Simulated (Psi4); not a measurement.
# PBE/6-31G(d) (spherical functions, sweep point 8) run of LiBr (SMILES [Li][Br])

What is the vertical ionisation energy of LiBr at PBE/6-31G* (spherical functions, sweep point 8)? 

The results are computed with Psi4 1.11.

## 1. The structure to begin with

LiBr: 2 atoms, total charge 0, spin state singlet. As SMILES, `[Li][Br]`. The shape is that of a PBE0-D4/def2-TZVP optimisation.

Bond lengths: Li1–Br2 2.172 Å.

## 2. The energy at PBE/6-31G(d) (spherical functions, sweep point 8)

calc.dat reads:

```
memory 1.6 GB

molecule {
  0 1
  Li    -0.910300     0.277700    -0.476100
  Br     0.939700    -0.337900     0.480100
  units angstrom
  symmetry c1
}

set {
  basis 6-31G*
  puream true
  scf_type pk
  dft_radial_points 99
  dft_spherical_points 590
}

energy('pbe')
print_variables()
```

The run is started by

```bash
$ psi4 -n 1 calc.dat calc.out
```

calc.out (excerpt; [...] marks lines left out):

```text
[...]
  Running in c1 symmetry.
[...]
  Nuclear repulsion =   25.586658977601278
[...]
  Multiplicity = 1
[...]
  Nalpha       = 19
  Nbeta        = 19
[...]
    Number of basis functions: 46
[...]
   @RKS iter   1: -2580.57518875331243   -1.16698e+00   3.51912e-02 ADIIS/DIIS
[...]
   @RKS iter   8: -2581.02732593273322   -4.47617e-08   3.26426e-07 DIIS
[...]
    Orbital Energies [Eh]
    ---------------------
    Doubly Occupied:
       1A   -480.877361     2A    -61.732800     3A    -55.648069
       4A    -55.647696     5A    -55.647696     6A     -8.338482
       7A     -6.208677     8A     -6.206777     9A     -6.206777
      10A     -2.392336    11A     -2.391587    12A     -2.391587
      13A     -2.390072    14A     -2.390071    15A     -1.912208
      16A     -0.618052    17A     -0.228970    18A     -0.203013
      19A     -0.203013
[...]
  @RKS Final Energy: -2581.02732593273322
   => Energetics <=
    Nuclear Repulsion Energy =             25.5866589776012781
    One-Electron Energy =               -3645.1248113176811785
    Two-Electron Energy =                1131.3337330357853716
    DFT Exchange-Correlation Energy =     -92.8229066284389859
    Empirical Dispersion Energy =           0.0000000000000000
    VV10 Nonlocal Energy =                  0.0000000000000000
    Total Energy =                      -2581.0273259327332198
[...]
 Multipole Moments:
 ------------------------------------------------------------------------------------
     Multipole            Electronic (a.u.)      Nuclear  (a.u.)        Total (a.u.)
 ------------------------------------------------------------------------------------
 L = 1.  Multiply by 2.5417464519 to convert [e a0] to [Debye]
 Dipole X            :          0.0000000            0.0000000            0.0000000
 Dipole Y            :         -0.0000000           -0.0000000           -0.0000000
 Dipole Z            :         -3.1178052            0.4204783           -2.6973269
 Magnitude           :                                                    2.6973269
[...]
```

It took 3 s on 1 thread of INTEL XEON PLATINUM 8581C at 2.10GHz (Emerald Rapids), shared host; peak memory 0.34 GiB.

## 3. The doublet cation

brli.inp reads:

```
memory 1600 MB

molecule molecule1 {
  1 2
  Li    -0.910300     0.277700    -0.476100
  Br     0.939700    -0.337900     0.480100
  symmetry c1
}

set reference uks
set puream true
set scf_type pk
set dft_radial_points 99
set dft_spherical_points 590
set maxiter 150

e, wfn = energy("pbe/6-31G*", return_wfn=True)
print_variables()
```

The run is started by

```bash
$ psi4 brli.inp brli.out -n 1
```

brli.out (excerpt; [...] marks lines left out):

```text
[...]
  Running in c1 symmetry.
[...]
  Nuclear repulsion =   25.586658977601278
[...]
  Multiplicity = 2
[...]
  Nalpha       = 19
  Nbeta        = 18
[...]
    Number of basis functions: 46
[...]
   @UKS iter   1: -2580.39908273301717   -9.90872e-01   3.26907e-02 DIIS/ADIIS
[...]
   @UKS iter  11: -2580.67978785700097   -1.61708e-09   4.64435e-07 DIIS
[...]
   @S^2 Observed:                7.513478712E-01
[...]
    Orbital Energies [Eh]
    ---------------------
    Alpha Occupied:
       1A   -481.229967     2A    -62.084400     3A    -56.004976
       4A    -55.997710     5A    -55.997161     6A     -8.690893
       7A     -6.574133     8A     -6.554148     9A     -6.551619
      10A     -2.754809    11A     -2.750374    12A     -2.748352
      13A     -2.733513    14A     -2.733411    15A     -2.155809
      16A     -0.966120    17A     -0.561282    18A     -0.540458
      19A     -0.512586
    Alpha Virtual:
      20A     -0.233775    21A     -0.185971    22A     -0.179322
      23A     -0.139811    24A     -0.061039    25A     -0.055595
[...]
  @UKS Final Energy: -2580.67978785700097
   => Energetics <=
    Nuclear Repulsion Energy =             25.5866589776012781
    One-Electron Energy =               -3632.2647194627638783
    Two-Electron Energy =                1118.5609694080071677
    DFT Exchange-Correlation Energy =     -92.5626967798458367
    Empirical Dispersion Energy =           0.0000000000000000
    VV10 Nonlocal Energy =                  0.0000000000000000
    Total Energy =                      -2580.6797878570009743
[...]
 Multipole Moments:
 ------------------------------------------------------------------------------------
     Multipole            Electronic (a.u.)      Nuclear  (a.u.)        Total (a.u.)
 ------------------------------------------------------------------------------------
 L = 1.  Multiply by 2.5417464519 to convert [e a0] to [Debye]
 Dipole X            :         -0.0000000            0.0000000           -0.0000000
 Dipole Y            :          0.0000000           -0.0000000            0.0000000
 Dipole Z            :         -3.3654519            0.4204783           -2.9449736
 Magnitude           :                                                    2.9449736
[...]
```

It took 3.6 s on 1 thread of INTEL XEON PLATINUM 8581C at 2.10GHz (Emerald Rapids), shared host; peak memory 0.34 GiB.

## 4. Summary of results

At PBE/6-31G* (spherical functions, sweep point 8):

```
                                          quantity           value
                        singlet LiBr: total energy  -2581.02733 Eh
                       singlet LiBr: dipole moment          6.86 D
                         singlet LiBr: HOMO energy        -5.52 eV
                         singlet LiBr: LUMO energy        -1.94 eV
                       singlet LiBr: HOMO–LUMO gap         3.58 eV
                      doublet cation: total energy  -2580.67979 Eh
doublet cation: HOMO energy (highest over α and β)       -13.56 eV
 doublet cation: LUMO energy (lowest over α and β)       -13.47 eV
                              doublet cation: ⟨S²⟩           0.751
vertical ionisation energy (to the doublet cation)        9.457 eV
```

What this shows: The vertical ionisation energy comes to 9.46 eV (912 kJ/mol). The negative HOMO energy of the first species, 5.52 eV, lies 3.93 eV below that difference.
